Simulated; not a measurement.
**Tl⁴⁺ in [Kr] 4d10 4f14 5s2 5p4 5d9 6p2: an all-electron calculation**

Wanted: eigenvalues, radial structure and energy terms of the thallium ion Tl4+.

Program: a radial shooting solver on a logarithmic mesh, Libxc functionals. Level of theory: Dirac Kohn-Sham, PBEsol, spin-unpolarised, spherical densities, point nucleus; open shells fill j = l - 1/2 first. These are calculated values, not measurements, unless marked.

## (1) Starting point

| Property | Result |
| --- | --- |
| element | thallium (Z = 81) |
| charge | +4 |
| electrons | 77 |
| configuration | [Kr] 4d10 4f14 5s2 5p4 5d9 6p2 |

In the logs a row gives level, spin channel, occupation and eigenvalue; Etot, Ekin, Encl (electron-nucleus), Eh (Hartree) and Exc are energies, all in hartree; err is the last residual, it the number of iterations.

## (2) The run

Input:

```text
Z 81
configuration [Kr] 4d10 4f14 5s2 5p4 5d9 6p2 6s0 5f0
relativity Dirac
functional pbe_sol,pbe_sol
spin unpolarised
j_filling energy
nucleus point
c 137.035999084
```

What it wrote:

```text
1s1/2   1   2.0000       -3143.04686000
2s1/2   1   2.0000        -561.08292762
2p1/2   1   2.0000        -538.64730566
2p3/2   1   4.0000        -462.75828126
3s1/2   1   2.0000        -135.68349095
3p1/2   1   2.0000        -125.57868096
3p3/2   1   4.0000        -108.70793417
3d3/2   1   4.0000         -92.05441744
3d5/2   1   6.0000         -88.45105632
4s1/2   1   2.0000         -32.07852141
4p1/2   1   2.0000         -27.72857393
4p3/2   1   4.0000         -23.62127433
4d3/2   1   4.0000         -16.52758370
4d5/2   1   6.0000         -15.76083697
4f5/2   1   6.0000          -6.59572315
4f7/2   1   8.0000          -6.42576928
5s1/2   1   2.0000          -7.02397242
5p1/2   1   2.0000          -5.53602322
5p3/2   1   2.0000          -4.74796775
5d3/2   1   4.0000          -2.63817443
5d5/2   1   5.0000          -2.53527177
6p1/2   1   2.0000          -1.52997665
6p3/2   1   0.0000          -1.39596049
6s1/2   1   0.0000          -1.92423645
5f5/2   1   0.0000          -0.80882171
5f7/2   1   0.0000          -0.80394741
Etot -20273.293850964543
Ekin 23501.986644002987
Encl -51073.80611981331
Eh 7672.419138270618
Exc -373.8935134248431
err 7.545699496071991e-09
it 15
```

## (3) Shells

Sizes of the orbitals, from the radial functions (bohr):

```
level  occupation  energy (eV)      <r>  outermost maximum (interpolated)  90 % within  nodes
1s1/2           2       -85527  0.01632                            0.0100       0.0299      0
2s1/2           2     -15267.8  0.06806                            0.0584        0.107      1
2p1/2           2     -14657.3  0.05590                            0.0428       0.0934      0
2p3/2           4     -12592.3  0.06469                            0.0504        0.105      0
3s1/2           2      -3692.1   0.1770                             0.164        0.261      2
3p1/2           2      -3417.2   0.1674                             0.153        0.252      1
3p3/2           4      -2958.1   0.1835                             0.168        0.275      1
3d3/2           4      -2504.9   0.1595                             0.131        0.248      0
3d5/2           6      -2406.9   0.1644                             0.135        0.255      0
4s1/2           2      -872.90   0.3915                             0.369        0.562      3
4p1/2           2      -754.53   0.3931                             0.367        0.571      2
4p3/2           4      -642.77   0.4274                             0.399        0.620      2
4d3/2           4      -449.74   0.4331                             0.390        0.646      1
4d5/2           6      -428.87   0.4442                             0.400        0.662      1
5s1/2           2      -191.13   0.8665                             0.805         1.23      4
4f5/2           6      -179.48   0.4626                             0.355        0.736      0
4f7/2           8      -174.85   0.4689                             0.360        0.746      0
5p1/2           2      -150.64   0.9228                             0.843         1.32      3
5p3/2           2      -129.20    1.007                             0.918         1.45      3
5d3/2           4      -71.788    1.216                              1.05         1.80      2
5d5/2           5      -68.988    1.250                              1.08         1.85      2
6s1/2           0      -52.361    1.968                              1.82         2.78      5
6p1/2           2      -41.633    2.209                              2.02         3.14      4
6p3/2           0      -37.986    2.385                              2.20         3.38      4
5f5/2           0      -22.009    2.467                              2.02         3.83      1
5f7/2           0      -21.877    2.490                              2.04         3.86      1
```

Radial density 4πr²ρ:

```
r (bohr)  4πr²ρ (e/bohr)
0.000618           5.918
0.000968           11.51
 0.00151           21.68
 0.00237           38.84
 0.00371           64.33
 0.00581           94.48
 0.00909           116.1
  0.0142           114.5
  0.0223           104.7
  0.0349           129.7
  0.0546           150.2
  0.0847           120.6
   0.133           141.5
   0.207           96.14
   0.325           91.47
   0.508           61.13
   0.796           24.59
    1.25           12.83
    1.95           3.337
    3.05          0.5182
```

Radial Coulomb (F) and exchange (G) integrals, eV:

```
integral        shells   value
      F0  6p1/2, 6p1/2  11.072
      F2  6p1/2, 6p1/2   6.104
      F0  6p1/2, 5d5/2  13.169
      F2  6p1/2, 5d5/2   5.011
      G1  6p1/2, 5d5/2   2.289
      G3  6p1/2, 5d5/2   1.918
      F0  6p1/2, 5d3/2  13.232
      F2  6p1/2, 5d3/2   4.901
      G1  6p1/2, 5d3/2   2.071
      G3  6p1/2, 5d3/2   1.781
```

X-ray form factor f at sin θ/λ (1/Å): 0.05: 76.27, 0.15: 71.25, 0.25: 64.17, 0.4: 54.05, 0.6: 43.55, 1: 29.66, 1.5: 19.67.

## (4) What came out

| quantity | value |
| --- | --- |
| total energy | -20273.2939 hartree |
| exchange-correlation share of it | 1.84 % |
| −T/E | 1.1593 |
| highest occupied level | 6p1/2, -41.633 eV |
| most extended occupied level | 6p1/2, <r> = 2.21 bohr |
| radius at density 0.001 e/bohr³ | 3.63 bohr |
| maxima of the radial density | 4 |

What this shows: 6 principal shells are occupied and 4 maxima appear in the radial density; where shells overlap, one shows as a shoulder or not at all. −T/E is 1.159: with relativity the kinetic term as defined here no longer equals −E. This is not the tabulated ground configuration, so its levels and sizes aren't those of the ground state, and no measured value stands beside it.

Timing: the run behind this took 0.21 s (wall time) on one thread (processor not recorded).
